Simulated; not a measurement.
**Alloy of SrTiO3 and BaTiO3 (5 of 27 Sr sites exchanged), 135 atoms**

Aim: relax the alloy cell and compare the gap by PBEsol and HSE06.

Program: an electronic-structure code, PAW, plane waves. These are calculated values, not measurements.

## Step 1: The system as built

135 atoms (5 Ba, 22 Sr, 27 Ti, 81 O); a = 11.719 Å, b = 11.719 Å, c = 11.719 Å, α = 90.00°, β = 90.00°, γ = 90.00°. All atoms were shaken off their sites by about 0.02 Å along each axis.

Plan of the steps: (2) PBEsol cell relaxation at the single k point (½, ½, ½), on 1 × NVIDIA GB200 with 8 threads of Arm Neoverse-V2; (3) HSE06 single point at the Γ point alone, on 1 × NVIDIA GB200 with 8 threads of Arm Neoverse-V2.

## Step 2: Relaxing cell and atoms with PBEsol

The input, in.yaml:

```yaml
crystal:
  lattice:
    - [11.719147, 0.000000, 0.000000]
    - [0.000000, 11.719147, 0.000000]
    - [0.000000, 0.000000, 11.719147]
  atoms:
    - { symbol: Ba, position: [0.000390, 0.001065, 0.996161] }
    - { symbol: Ba, position: [0.000342, 0.999821, 0.334017] }
    - { symbol: Ba, position: [0.999832, 0.666777, 0.332976] }
    - { symbol: Ba, position: [0.669249, 0.003180, 0.000050] }
    - { symbol: Ba, position: [0.663768, 0.335196, 0.669237] }
    - { symbol: Sr, position: [0.998081, 0.998498, 0.666528] }
    - { symbol: Sr, position: [0.999315, 0.331166, 0.002769] }
    - { symbol: Sr, position: [0.000688, 0.331804, 0.336521] }
    - { symbol: Sr, position: [0.998610, 0.331386, 0.663466] }
    - { symbol: Sr, position: [0.002683, 0.667135, 0.000899] }
    - { symbol: Sr, position: [0.001476, 0.666178, 0.666505] }
    - { symbol: Sr, position: [0.330433, 0.001320, 0.998917] }
    - { symbol: Sr, position: [0.333485, 0.000384, 0.333249] }
    - { symbol: Sr, position: [0.333547, 0.998834, 0.663511] }
    - { symbol: Sr, position: [0.332921, 0.333056, 0.998896] }
    - { symbol: Sr, position: [0.333029, 0.333477, 0.332908] }
    - { symbol: Sr, position: [0.330226, 0.332681, 0.665856] }
    - { symbol: Sr, position: [0.332757, 0.667201, 0.999969] }
    - { symbol: Sr, position: [0.336013, 0.669374, 0.333317] }
    - { symbol: Sr, position: [0.334093, 0.664404, 0.663975] }
    - { symbol: Sr, position: [0.669584, 0.999201, 0.330694] }
    - { symbol: Sr, position: [0.670563, 0.999295, 0.667301] }
    - { symbol: Sr, position: [0.664076, 0.332241, 0.995800] }
    - { symbol: Sr, position: [0.667251, 0.332244, 0.333927] }
    - { symbol: Sr, position: [0.666804, 0.664675, 0.000844] }
    - { symbol: Sr, position: [0.666580, 0.667758, 0.337327] }
    - { symbol: Sr, position: [0.664849, 0.667304, 0.665021] }
    - { symbol: Ti, position: [0.165995, 0.164701, 0.168506] }
    - { symbol: Ti, position: [0.166022, 0.167790, 0.499850] }
    - { symbol: Ti, position: [0.169744, 0.167706, 0.833641] }
    - { symbol: Ti, position: [0.164915, 0.501616, 0.166215] }
    - { symbol: Ti, position: [0.166558, 0.501493, 0.499034] }
    - { symbol: Ti, position: [0.165531, 0.499843, 0.833715] }
    - { symbol: Ti, position: [0.166742, 0.832117, 0.167121] }
    - { symbol: Ti, position: [0.170921, 0.831800, 0.498664] }
    - { symbol: Ti, position: [0.167104, 0.834194, 0.836951] }
    - { symbol: Ti, position: [0.503784, 0.163600, 0.167658] }
    - { symbol: Ti, position: [0.495901, 0.168162, 0.496983] }
    - { symbol: Ti, position: [0.498710, 0.164745, 0.834604] }
    - { symbol: Ti, position: [0.497211, 0.499891, 0.168367] }
    - { symbol: Ti, position: [0.499741, 0.502674, 0.500096] }
    - { symbol: Ti, position: [0.499250, 0.501585, 0.833506] }
    - { symbol: Ti, position: [0.500936, 0.834140, 0.166251] }
    - { symbol: Ti, position: [0.501511, 0.832524, 0.500706] }
    - { symbol: Ti, position: [0.503301, 0.835329, 0.832859] }
    - { symbol: Ti, position: [0.834619, 0.164124, 0.167039] }
    - { symbol: Ti, position: [0.832938, 0.166200, 0.498885] }
    - { symbol: Ti, position: [0.832015, 0.167419, 0.834840] }
    - { symbol: Ti, position: [0.833159, 0.499932, 0.168240] }
    - { symbol: Ti, position: [0.830204, 0.502743, 0.501183] }
    - { symbol: Ti, position: [0.832306, 0.501909, 0.831443] }
    - { symbol: Ti, position: [0.832998, 0.830288, 0.165320] }
    - { symbol: Ti, position: [0.833737, 0.834626, 0.500879] }
    - { symbol: Ti, position: [0.833983, 0.833199, 0.832546] }
    - { symbol: O, position: [0.167467, 0.163316, 0.997171] }
    - { symbol: O, position: [0.165134, 0.168681, 0.331271] }
    - { symbol: O, position: [0.168137, 0.167956, 0.666197] }
    - { symbol: O, position: [0.166497, 0.499196, 0.000684] }
    - { symbol: O, position: [0.167749, 0.498066, 0.331037] }
    - { symbol: O, position: [0.168568, 0.502838, 0.667187] }
    - { symbol: O, position: [0.170156, 0.831793, 0.003031] }
    - { symbol: O, position: [0.168084, 0.832354, 0.333305] }
    - { symbol: O, position: [0.165502, 0.834289, 0.665653] }
    - { symbol: O, position: [0.498915, 0.168893, 0.002352] }
    - { symbol: O, position: [0.500661, 0.167380, 0.334090] }
    - { symbol: O, position: [0.499910, 0.168983, 0.664797] }
    - { symbol: O, position: [0.498558, 0.499893, 0.999729] }
    - { symbol: O, position: [0.497935, 0.502202, 0.332240] }
    - { symbol: O, position: [0.500504, 0.499938, 0.666755] }
    - { symbol: O, position: [0.502231, 0.834180, 0.001343] }
    - { symbol: O, position: [0.498028, 0.833838, 0.333226] }
    - { symbol: O, position: [0.505000, 0.833335, 0.668563] }
    - { symbol: O, position: [0.834052, 0.164156, 0.000447] }
    - { symbol: O, position: [0.836390, 0.166609, 0.333648] }
    - { symbol: O, position: [0.834236, 0.169210, 0.668591] }
    - { symbol: O, position: [0.832146, 0.496284, 0.002116] }
    - { symbol: O, position: [0.830311, 0.500921, 0.333453] }
    - { symbol: O, position: [0.832175, 0.500423, 0.662863] }
    - { symbol: O, position: [0.830029, 0.831562, 0.998906] }
    - { symbol: O, position: [0.834638, 0.832005, 0.332856] }
    - { symbol: O, position: [0.838352, 0.836745, 0.667025] }
    - { symbol: O, position: [0.999359, 0.165776, 0.164663] }
    - { symbol: O, position: [0.998734, 0.167034, 0.500406] }
    - { symbol: O, position: [0.000014, 0.163729, 0.833230] }
    - { symbol: O, position: [0.000542, 0.499439, 0.164576] }
    - { symbol: O, position: [0.999322, 0.498978, 0.499810] }
    - { symbol: O, position: [0.998378, 0.501451, 0.831422] }
    - { symbol: O, position: [0.998161, 0.832056, 0.166540] }
    - { symbol: O, position: [0.998108, 0.831715, 0.498490] }
    - { symbol: O, position: [0.999874, 0.831652, 0.833481] }
    - { symbol: O, position: [0.332833, 0.167812, 0.168716] }
    - { symbol: O, position: [0.331188, 0.162200, 0.502582] }
    - { symbol: O, position: [0.333641, 0.167073, 0.835088] }
    - { symbol: O, position: [0.330805, 0.501179, 0.167179] }
    - { symbol: O, position: [0.332765, 0.496764, 0.500988] }
    - { symbol: O, position: [0.336375, 0.498901, 0.833223] }
    - { symbol: O, position: [0.331840, 0.833398, 0.169944] }
    - { symbol: O, position: [0.332060, 0.831605, 0.496750] }
    - { symbol: O, position: [0.335043, 0.832005, 0.831021] }
    - { symbol: O, position: [0.667163, 0.167223, 0.163834] }
    - { symbol: O, position: [0.668562, 0.169665, 0.500353] }
    - { symbol: O, position: [0.666203, 0.168883, 0.834457] }
    - { symbol: O, position: [0.666263, 0.501066, 0.164487] }
    - { symbol: O, position: [0.665896, 0.500648, 0.498129] }
    - { symbol: O, position: [0.666900, 0.503181, 0.830137] }
    - { symbol: O, position: [0.670737, 0.832905, 0.165625] }
    - { symbol: O, position: [0.666959, 0.835334, 0.502356] }
    - { symbol: O, position: [0.668651, 0.835107, 0.834154] }
    - { symbol: O, position: [0.165215, 0.002416, 0.166010] }
    - { symbol: O, position: [0.166154, 0.994758, 0.503472] }
    - { symbol: O, position: [0.169438, 0.003509, 0.832877] }
    - { symbol: O, position: [0.165939, 0.331511, 0.165409] }
    - { symbol: O, position: [0.167929, 0.333504, 0.500643] }
    - { symbol: O, position: [0.165506, 0.334280, 0.831080] }
    - { symbol: O, position: [0.167018, 0.664723, 0.164053] }
    - { symbol: O, position: [0.166097, 0.666728, 0.500327] }
    - { symbol: O, position: [0.167425, 0.666135, 0.834325] }
    - { symbol: O, position: [0.500094, 0.001405, 0.168072] }
    - { symbol: O, position: [0.500465, 0.001568, 0.501630] }
    - { symbol: O, position: [0.499257, 0.999491, 0.832016] }
    - { symbol: O, position: [0.499509, 0.334274, 0.164133] }
    - { symbol: O, position: [0.501990, 0.334535, 0.500964] }
    - { symbol: O, position: [0.497402, 0.332493, 0.836661] }
    - { symbol: O, position: [0.500341, 0.666980, 0.164438] }
    - { symbol: O, position: [0.500619, 0.666102, 0.501475] }
    - { symbol: O, position: [0.498660, 0.666043, 0.832889] }
    - { symbol: O, position: [0.830290, 0.000256, 0.167729] }
    - { symbol: O, position: [0.828040, 0.000098, 0.499796] }
    - { symbol: O, position: [0.828285, 0.998785, 0.832145] }
    - { symbol: O, position: [0.832423, 0.333057, 0.166610] }
    - { symbol: O, position: [0.832160, 0.332476, 0.500273] }
    - { symbol: O, position: [0.833509, 0.333860, 0.835510] }
    - { symbol: O, position: [0.834746, 0.667265, 0.167872] }
    - { symbol: O, position: [0.833813, 0.662267, 0.504047] }
    - { symbol: O, position: [0.833960, 0.665168, 0.830372] }
kpoints:
  mp_grid: { grid: [1, 1, 1], shift: [0.5, 0.5, 0.5] }
hamiltonian:
  xc: pbesol
scf:
  occupations: { method: fermi_dirac, width: 0.01 }
relax:
  f_tol: 0.03
  max_steps: 80
  escape_saddle: false
  adjacent_minimum: "off"
  cell: { fix: [shape] }
output:
  forces: true
  eigenvalues: true
  populations: true
```

Launch:

```sh
$ dft run in.yaml --threads 8 --pin off --max-ram 118750MiB --runs-dir r --events-out ev --progress --plain --backend cuda --devices 0, --max-vram 170GiB
```

From the report of the run (the log itself wasn't saved):

```csv
item,value
plane waves,31439
k points,1
bands,675
electrons,1080
SCF iterations of the last step,6
free energy (eV),-218598.5366
E at zero smearing (eV),-218598.5366
Fermi energy (eV),11.486
largest force (eV/Å),0.007 on atom 64
pressure (GPa),0.01
```

Run time: 6.6 s. Hardware: 1 × NVIDIA GB200 with 8 threads of Arm Neoverse-V2, shared host; peak host memory 2.2 GiB.

Recorded steps of the relaxation (solves on a freshly chosen basis count as rows, and their energies jump a little):

```csv
accepted step,energy change (eV),largest force component (eV/Å),SCF cycles,pressure (GPa)
1,0.000,1.261,8,0.10
2,-0.271,0.932,7,0.08
3,-1.214,0.081,7,0.08
4,-1.224,0.007,6,0.02
5,-1.224,0.007,6,0.01
```

Largest shifts, less the median shift:

```csv
atom,shift (Å),dx,dy,dz
O81,0.099,-0.080,-0.058,-0.004
O109,0.076,0.072,-0.025,0.002
O89,0.076,0.021,0.019,0.070
O73,0.076,-0.012,0.074,-0.007
Ti37,0.075,-0.059,0.047,-0.001
O55,0.074,0.019,0.066,0.029
O110,0.072,0.031,0.065,-0.009
O82,0.072,0.010,0.065,0.029
```

|  | before | after | change |
| --- | --- | --- | --- |
| a (Å) | 11.719 | 11.714 | -0.05 % |
| b (Å) | 11.719 | 11.714 | -0.05 % |
| c (Å) | 11.719 | 11.714 | -0.05 % |
| volume (Å³/atom) | 11.922 | 11.905 | -0.14 % |

Bond lengths by pair after relaxation (within a distance cut, which drops stretched bonds):

```csv
pair,count,mean (Å),spread (Å),least,most
Ba–O,60,2.791,0.010,2.759,2.805
O–Sr,264,2.754,0.015,2.716,2.790
O–Ti,162,1.952,0.010,1.930,1.979
```

Top filled level 10.113 eV, lowest empty level 12.861 eV: 2.75 eV apart at the single k point (½, ½, ½).

## Step 3: HSE06 on the final geometry

The input, in.yaml:

```yaml
crystal:
  lattice:
    - [11.713689, 0.000000, 0.000000]
    - [0.000000, 11.713689, 0.000000]
    - [0.000000, 0.000000, 11.713689]
  atoms:
    - { symbol: Ba, position: [0.000490, 0.999968, 0.999722] }
    - { symbol: Ba, position: [0.000539, 0.999854, 0.333510] }
    - { symbol: Ba, position: [0.000581, 0.666135, 0.333564] }
    - { symbol: Ba, position: [0.665755, 0.999984, 0.999627] }
    - { symbol: Ba, position: [0.665711, 0.333944, 0.666531] }
    - { symbol: Sr, position: [0.000261, 0.000017, 0.666572] }
    - { symbol: Sr, position: [0.000083, 0.333975, 0.999870] }
    - { symbol: Sr, position: [0.000352, 0.333678, 0.333602] }
    - { symbol: Sr, position: [0.000799, 0.333708, 0.666393] }
    - { symbol: Sr, position: [0.000333, 0.666131, 0.999532] }
    - { symbol: Sr, position: [0.000400, 0.666317, 0.666948] }
    - { symbol: Sr, position: [0.333361, 0.000101, 0.999808] }
    - { symbol: Sr, position: [0.333754, 0.999752, 0.333162] }
    - { symbol: Sr, position: [0.333553, 0.000174, 0.666792] }
    - { symbol: Sr, position: [0.333702, 0.333580, 0.999559] }
    - { symbol: Sr, position: [0.333416, 0.333895, 0.333657] }
    - { symbol: Sr, position: [0.333226, 0.333840, 0.666600] }
    - { symbol: Sr, position: [0.333469, 0.666353, 0.999759] }
    - { symbol: Sr, position: [0.333689, 0.666277, 0.333485] }
    - { symbol: Sr, position: [0.333569, 0.665910, 0.666577] }
    - { symbol: Sr, position: [0.665879, 0.999910, 0.333902] }
    - { symbol: Sr, position: [0.666142, 0.999759, 0.666336] }
    - { symbol: Sr, position: [0.666001, 0.333957, 0.999979] }
    - { symbol: Sr, position: [0.666096, 0.333728, 0.333101] }
    - { symbol: Sr, position: [0.666106, 0.665721, 0.999658] }
    - { symbol: Sr, position: [0.665638, 0.666238, 0.333614] }
    - { symbol: Sr, position: [0.665909, 0.666596, 0.666639] }
    - { symbol: Ti, position: [0.168484, 0.168607, 0.166621] }
    - { symbol: Ti, position: [0.167777, 0.167388, 0.500781] }
    - { symbol: Ti, position: [0.167546, 0.167662, 0.832448] }
    - { symbol: Ti, position: [0.167820, 0.499095, 0.165706] }
    - { symbol: Ti, position: [0.167569, 0.499256, 0.500801] }
    - { symbol: Ti, position: [0.166838, 0.499968, 0.833372] }
    - { symbol: Ti, position: [0.169145, 0.832275, 0.165875] }
    - { symbol: Ti, position: [0.168659, 0.833162, 0.501737] }
    - { symbol: Ti, position: [0.167779, 0.832330, 0.832196] }
    - { symbol: Ti, position: [0.498961, 0.167576, 0.167485] }
    - { symbol: Ti, position: [0.498914, 0.166112, 0.499155] }
    - { symbol: Ti, position: [0.498264, 0.166780, 0.833068] }
    - { symbol: Ti, position: [0.499676, 0.499931, 0.166589] }
    - { symbol: Ti, position: [0.499091, 0.500739, 0.499140] }
    - { symbol: Ti, position: [0.498928, 0.500867, 0.833997] }
    - { symbol: Ti, position: [0.499125, 0.832211, 0.167212] }
    - { symbol: Ti, position: [0.499722, 0.833224, 0.500108] }
    - { symbol: Ti, position: [0.498879, 0.832279, 0.832447] }
    - { symbol: Ti, position: [0.832440, 0.168837, 0.167299] }
    - { symbol: Ti, position: [0.833124, 0.167017, 0.500091] }
    - { symbol: Ti, position: [0.833984, 0.167735, 0.832341] }
    - { symbol: Ti, position: [0.832501, 0.499218, 0.166043] }
    - { symbol: Ti, position: [0.833104, 0.499989, 0.500087] }
    - { symbol: Ti, position: [0.834004, 0.500697, 0.833754] }
    - { symbol: Ti, position: [0.831479, 0.831509, 0.166640] }
    - { symbol: Ti, position: [0.831907, 0.832922, 0.501492] }
    - { symbol: Ti, position: [0.833055, 0.831706, 0.831805] }
    - { symbol: O, position: [0.169241, 0.168854, 0.999559] }
    - { symbol: O, position: [0.168972, 0.169314, 0.333591] }
    - { symbol: O, position: [0.167876, 0.167974, 0.666621] }
    - { symbol: O, position: [0.167060, 0.499585, 0.999614] }
    - { symbol: O, position: [0.168651, 0.497696, 0.333325] }
    - { symbol: O, position: [0.167385, 0.499393, 0.666923] }
    - { symbol: O, position: [0.169832, 0.831514, 0.999308] }
    - { symbol: O, position: [0.171169, 0.832806, 0.333679] }
    - { symbol: O, position: [0.168531, 0.832532, 0.666818] }
    - { symbol: O, position: [0.497230, 0.168101, 0.000064] }
    - { symbol: O, position: [0.498832, 0.166570, 0.333336] }
    - { symbol: O, position: [0.497462, 0.165276, 0.666262] }
    - { symbol: O, position: [0.499498, 0.500482, 0.000124] }
    - { symbol: O, position: [0.499254, 0.500612, 0.333040] }
    - { symbol: O, position: [0.497853, 0.502133, 0.666569] }
    - { symbol: O, position: [0.497754, 0.831342, 0.999841] }
    - { symbol: O, position: [0.499388, 0.832715, 0.333555] }
    - { symbol: O, position: [0.499601, 0.832545, 0.666359] }
    - { symbol: O, position: [0.833225, 0.170441, 0.999751] }
    - { symbol: O, position: [0.832145, 0.169231, 0.333583] }
    - { symbol: O, position: [0.834606, 0.166476, 0.666336] }
    - { symbol: O, position: [0.833307, 0.500007, 0.999870] }
    - { symbol: O, position: [0.831958, 0.498174, 0.333094] }
    - { symbol: O, position: [0.834633, 0.501655, 0.666796] }
    - { symbol: O, position: [0.832402, 0.829443, 0.999445] }
    - { symbol: O, position: [0.829505, 0.832453, 0.333835] }
    - { symbol: O, position: [0.831747, 0.831698, 0.666602] }
    - { symbol: O, position: [0.000372, 0.171306, 0.167031] }
    - { symbol: O, position: [0.000424, 0.168367, 0.501544] }
    - { symbol: O, position: [0.000569, 0.168481, 0.831144] }
    - { symbol: O, position: [0.000130, 0.497702, 0.164658] }
    - { symbol: O, position: [0.000384, 0.498189, 0.501517] }
    - { symbol: O, position: [0.000351, 0.500536, 0.833777] }
    - { symbol: O, position: [0.000427, 0.830750, 0.164853] }
    - { symbol: O, position: [0.000123, 0.833299, 0.504378] }
    - { symbol: O, position: [0.000358, 0.831007, 0.830507] }
    - { symbol: O, position: [0.333623, 0.168535, 0.167178] }
    - { symbol: O, position: [0.333432, 0.166498, 0.499898] }
    - { symbol: O, position: [0.333077, 0.167470, 0.832645] }
    - { symbol: O, position: [0.333605, 0.499386, 0.165973] }
    - { symbol: O, position: [0.333396, 0.500053, 0.499960] }
    - { symbol: O, position: [0.333079, 0.500541, 0.833880] }
    - { symbol: O, position: [0.333913, 0.831832, 0.166674] }
    - { symbol: O, position: [0.333872, 0.833365, 0.501018] }
    - { symbol: O, position: [0.333391, 0.831938, 0.832083] }
    - { symbol: O, position: [0.665864, 0.169431, 0.168477] }
    - { symbol: O, position: [0.666155, 0.165143, 0.498310] }
    - { symbol: O, position: [0.666101, 0.167112, 0.832812] }
    - { symbol: O, position: [0.666106, 0.499479, 0.166032] }
    - { symbol: O, position: [0.666133, 0.501643, 0.498305] }
    - { symbol: O, position: [0.666406, 0.502128, 0.835318] }
    - { symbol: O, position: [0.665686, 0.830820, 0.167928] }
    - { symbol: O, position: [0.665906, 0.833263, 0.500980] }
    - { symbol: O, position: [0.666071, 0.830714, 0.830953] }
    - { symbol: O, position: [0.171539, 0.000223, 0.166136] }
    - { symbol: O, position: [0.168968, 0.000221, 0.502625] }
    - { symbol: O, position: [0.168847, 0.999975, 0.831087] }
    - { symbol: O, position: [0.168389, 0.333686, 0.165807] }
    - { symbol: O, position: [0.168101, 0.333409, 0.501248] }
    - { symbol: O, position: [0.167107, 0.333753, 0.832766] }
    - { symbol: O, position: [0.169576, 0.665890, 0.164818] }
    - { symbol: O, position: [0.169138, 0.666233, 0.502323] }
    - { symbol: O, position: [0.166959, 0.666245, 0.832755] }
    - { symbol: O, position: [0.497552, 0.999930, 0.168586] }
    - { symbol: O, position: [0.499581, 0.999690, 0.499378] }
    - { symbol: O, position: [0.497092, 0.999691, 0.831785] }
    - { symbol: O, position: [0.499651, 0.333708, 0.167182] }
    - { symbol: O, position: [0.497881, 0.333459, 0.497886] }
    - { symbol: O, position: [0.497461, 0.333777, 0.834656] }
    - { symbol: O, position: [0.499434, 0.666192, 0.167198] }
    - { symbol: O, position: [0.499277, 0.666763, 0.499206] }
    - { symbol: O, position: [0.498857, 0.666493, 0.833344] }
    - { symbol: O, position: [0.830888, 0.000195, 0.168328] }
    - { symbol: O, position: [0.831395, 0.999975, 0.502170] }
    - { symbol: O, position: [0.833676, 0.999678, 0.829370] }
    - { symbol: O, position: [0.831807, 0.333872, 0.166428] }
    - { symbol: O, position: [0.834105, 0.333516, 0.499052] }
    - { symbol: O, position: [0.835187, 0.333964, 0.834119] }
    - { symbol: O, position: [0.830903, 0.665752, 0.165482] }
    - { symbol: O, position: [0.831462, 0.666389, 0.501515] }
    - { symbol: O, position: [0.834012, 0.666240, 0.832971] }
kpoints:
  mp_grid: { grid: [1, 1, 1] }
hamiltonian:
  xc: hse06
scf:
  occupations: { method: fermi_dirac, width: 0.01 }
output:
  forces: true
  eigenvalues: true
  populations: true
  eigenstates: { kpoints: [[0, 0, 0]], e_range: [-6.0, 6.0], localisation: true }
```

Launch:

```sh
$ dft run in.yaml --threads 8 --pin off --max-ram 118750MiB --runs-dir r --events-out ev --progress --plain --backend cuda --devices 0, --max-vram 170GiB
```

The log of this run was not kept. Its report gave:

```csv
item,value
plane waves,31439
k points,1
bands,675
electrons,1080
SCF iterations,20
outer exchange loops,3
free energy (eV),-221451.0660
E at zero smearing (eV),-221451.0660
Fermi energy (eV),10.736
largest force (eV/Å),0.030 on atom 80
```

Run time: 65 s. Hardware: 1 × NVIDIA GB200 with 8 threads of Arm Neoverse-V2, shared host; peak host memory 6.8 GiB.

Top filled level 8.949 eV, lowest empty level 12.529 eV: 3.58 eV apart at the Γ point alone.

Frontier states and how far they spread:

```csv
level (eV),spin,filling,atoms sharing it,main element,its share,largest atom
-0.03,both,2.00,51.8,O,0.98,–
-0.02,both,2.00,83.9,O,0.95,–
-0.02,both,2.00,45.4,O,0.98,–
-0.02,both,2.00,77.5,O,0.95,–
0.00,both,2.00,74.6,O,0.95,–
3.58,both,0.00,42.7,Ti,0.78,–
3.58,both,0.00,43.5,Ti,0.78,–
3.58,both,0.00,43.5,Ti,0.78,–
```

The largest force by HSE06 is only 0.03 eV/Å (on O80), so the positions lie close to this level's own in this cell.

## Step 4: Outcome

```
             level         time   k points  top filled to lowest empty (eV)
PBEsol, relaxation  6.6 s (GPU)  (½, ½, ½)                             2.75
             HSE06   65 s (GPU)          Γ                             3.58
```

| quantity | value |
| --- | --- |
| relaxation | 5 recorded steps, 1.22 eV gained |
| largest shift | 0.10 Å (O81) |
| relaxed cell | a = 11.714 Å, b = 11.714 Å, c = 11.714 Å, α = 90.00°, β = 90.00°, γ = 90.00° |
| mean bonds | Ba–O 2.791, O–Sr 2.754, O–Ti 1.952 Å |

The relaxation lowers the energy by 1.22 eV; the largest shift is 0.10 Å (O81), while the volume changes by -0.1 %. The mean lengths of the listed bonds run from O–Ti 1.95 Å to Ba–O 2.79 Å. The relaxation ran on other k points, so part of any difference from the later rows can come from the mesh. With one k point the spacing samples only the states that fold onto it, so it can exceed the gap over the zone.
